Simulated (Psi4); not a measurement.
# NBrO (nitrosyl bromide): PBE/6-31G(d) (density fitting with cc-pvqz-jkfit, spherical functions, sweep point 5)

What is the vertical singlet–triplet gap of NBrO (nitrosyl bromide) at PBE/6-31G* (density fitting with cc-pvqz-jkfit, spherical functions, sweep point 5)? 

The results are computed with Psi4 1.11.

2 further runs of the same task are left out: 2 for a known fault of the program.

### 1 The molecule

NBrO: 3 atoms, total charge 0, spin state singlet. As SMILES, `O=NBr`. The shape is that of a GFN2-xTB optimisation.

Bond lengths: O1–N2 1.157 Å, N2–Br3 1.983 Å. Angles: O1–N2–Br3 116.9°.

### 2 A single-point energy at PBE/6-31G(d) (density fitting with cc-pvqz-jkfit, spherical functions, sweep point 5)

The input, input.dat:

```
memory 1.6 GB

molecule {
  0 1
  O      1.77770316    -1.20664682     0.84816578
  N     -0.14127593    -1.09995289    -0.19558665
  Br    -1.63642723     2.30659971    -0.65257912
  units bohr
  symmetry c1
}

set globals {
  puream true
  scf_type df
  dft_radial_points 99
  dft_spherical_points 590
  df_basis_scf cc-pvqz-jkfit
}

energy_value, wavefunction = energy("pbe/6-31G*", return_wfn=True)
print_variables()
```

Command:

```bash
$ psi4 -n 1 input.dat output.dat
```

output.dat, shortened:

```text
[...]
  Running in c1 symmetry.
[...]
  Nuclear repulsion =  145.618835837155189
[...]
  Multiplicity = 1
[...]
  Nalpha       = 25
  Nbeta        = 25
[...]
    Number of basis functions: 60
[...]
   @DF-RKS iter   1: -2702.87101594632304   -1.27409e+00   2.61890e-02 ADIIS/DIIS
[...]
   @DF-RKS iter  11: -2703.23684130747733   -3.80214e-08   3.21749e-07 DIIS
[...]
    Orbital Energies [Eh]
    ---------------------
    Doubly Occupied:
       1A   -480.966281     2A    -61.822083     3A    -55.739132
       4A    -55.736711     5A    -55.735447     6A    -18.913039
       7A    -14.193028     8A     -8.428582     9A     -6.304633
      10A     -6.295972    11A     -6.292037    12A     -2.487047
      13A     -2.485368    14A     -2.482540    15A     -2.476049
      16A     -2.475794    17A     -1.175297    18A     -0.745483
      19A     -0.615596    20A     -0.490825    21A     -0.488693
      22A     -0.459388    23A     -0.278217    24A     -0.264817
      25A     -0.244977
[...]
  @DF-RKS Final Energy: -2703.23684130747733
   => Energetics <=
    Nuclear Repulsion Energy =            145.6188358371551885
    One-Electron Energy =               -4048.1729063676498299
    Two-Electron Energy =                1305.4629821678079225
    DFT Exchange-Correlation Energy =    -106.1457529447909280
    Empirical Dispersion Energy =           0.0000000000000000
    VV10 Nonlocal Energy =                  0.0000000000000000
    Total Energy =                      -2703.2368413074773343
[...]
 Multipole Moments:
 ------------------------------------------------------------------------------------
     Multipole            Electronic (a.u.)      Nuclear  (a.u.)        Total (a.u.)
 ------------------------------------------------------------------------------------
 L = 1.  Multiply by 2.5417464519 to convert [e a0] to [Debye]
 Dipole X            :         -3.0797134            3.3163289            0.2366155
 Dipole Y            :          4.0018799           -4.2751140           -0.2732341
 Dipole Z            :         -0.0000000           -0.0000000           -0.0000000
 Magnitude           :                                                    0.3614468
[...]
```

It took 3 s on 1 thread of AMD EPYC 9R45 (Zen 5), shared host; peak memory 0.45 GiB.

### 3 The triplet, same level

The input, calc.dat:

```
memory 1600 MB

molecule {
  0 3
  O      1.77770316    -1.20664682     0.84816578
  N     -0.14127593    -1.09995289    -0.19558665
  Br    -1.63642723     2.30659971    -0.65257912
  units bohr
  symmetry c1
}

set basis 6-31G*
set reference uks
set puream true
set scf_type df
set dft_radial_points 99
set dft_spherical_points 590
set df_basis_scf cc-pvqz-jkfit
set maxiter 150

e_tot, wfn = energy('pbe', return_wfn=True)
```

Command:

```bash
$ psi4 -n 1 calc.dat calc.out
```

calc.out, shortened:

```text
[...]
  Running in c1 symmetry.
[...]
  Nuclear repulsion =  145.618835837155189
[...]
  Multiplicity = 3
[...]
  Nalpha       = 26
  Nbeta        = 24
[...]
    Number of basis functions: 60
[...]
   @DF-UKS iter   1: -2702.85263000662098   -1.25570e+00   2.54015e-02 ADIIS/DIIS
[...]
   @DF-UKS iter  10: -2703.16630629392375   -4.78940e-09   3.99785e-07 DIIS
[...]
   @S^2 Observed:                2.003343387E+00
[...]
    Orbital Energies [Eh]
    ---------------------
    Alpha Occupied:
       1A   -480.999421     2A    -61.853682     3A    -55.773587
       4A    -55.766908     5A    -55.766808     6A    -18.890425
       7A    -14.142571     8A     -8.459997     9A     -6.342789
      10A     -6.322151    11A     -6.322027    12A     -2.523316
      13A     -2.518040    14A     -2.517990    15A     -2.502555
      16A     -2.502553    17A     -1.154037    18A     -0.766946
      19A     -0.618159    20A     -0.495332    21A     -0.471391
      22A     -0.459504    23A     -0.292046    24A     -0.285601
      25A     -0.274597    26A     -0.161724
    Alpha Virtual:
[...]
  @DF-UKS Final Energy: -2703.16630629392375
   => Energetics <=
    Nuclear Repulsion Energy =            145.6188358371551885
    One-Electron Energy =               -4047.5627637433444761
    Two-Electron Energy =                1304.9625039263642066
    DFT Exchange-Correlation Energy =    -106.1848823140984308
    Empirical Dispersion Energy =           0.0000000000000000
    VV10 Nonlocal Energy =                  0.0000000000000000
    Total Energy =                      -2703.1663062939237534
[...]
 Multipole Moments:
 ------------------------------------------------------------------------------------
     Multipole            Electronic (a.u.)      Nuclear  (a.u.)        Total (a.u.)
 ------------------------------------------------------------------------------------
 L = 1.  Multiply by 2.5417464519 to convert [e a0] to [Debye]
 Dipole X            :         -3.3802482            3.3163289           -0.0639193
 Dipole Y            :          4.3915104           -4.2751140            0.1163964
 Dipole Z            :         -0.0000000           -0.0000000           -0.0000000
 Magnitude           :                                                    0.1327923
[...]
```

Wall time 3.9 s (1 thread of AMD EPYC 9R45 (Zen 5), shared host); peak memory 0.45 GiB.

### 4 Summary of results

At PBE/6-31G* (density fitting with cc-pvqz-jkfit, spherical functions, sweep point 5):

| quantity | value |
| --- | --- |
| singlet: total energy | -2703.23684 Eh |
| singlet: dipole moment | 0.92 D |
| singlet: HOMO energy | -6.67 eV |
| singlet: LUMO energy | -4.50 eV |
| singlet: HOMO–LUMO gap | 2.16 eV |
| triplet: total energy | -2703.16631 Eh |
| triplet: dipole moment | 0.34 D |
| triplet: HOMO energy (highest over α and β) | -4.40 eV |
| triplet: ⟨S²⟩ | 2.003 |
| vertical energy of the triplet above the singlet | 1.919 eV |

At this shape the triplet lies 1.92 eV (44 kcal/mol) above the singlet.
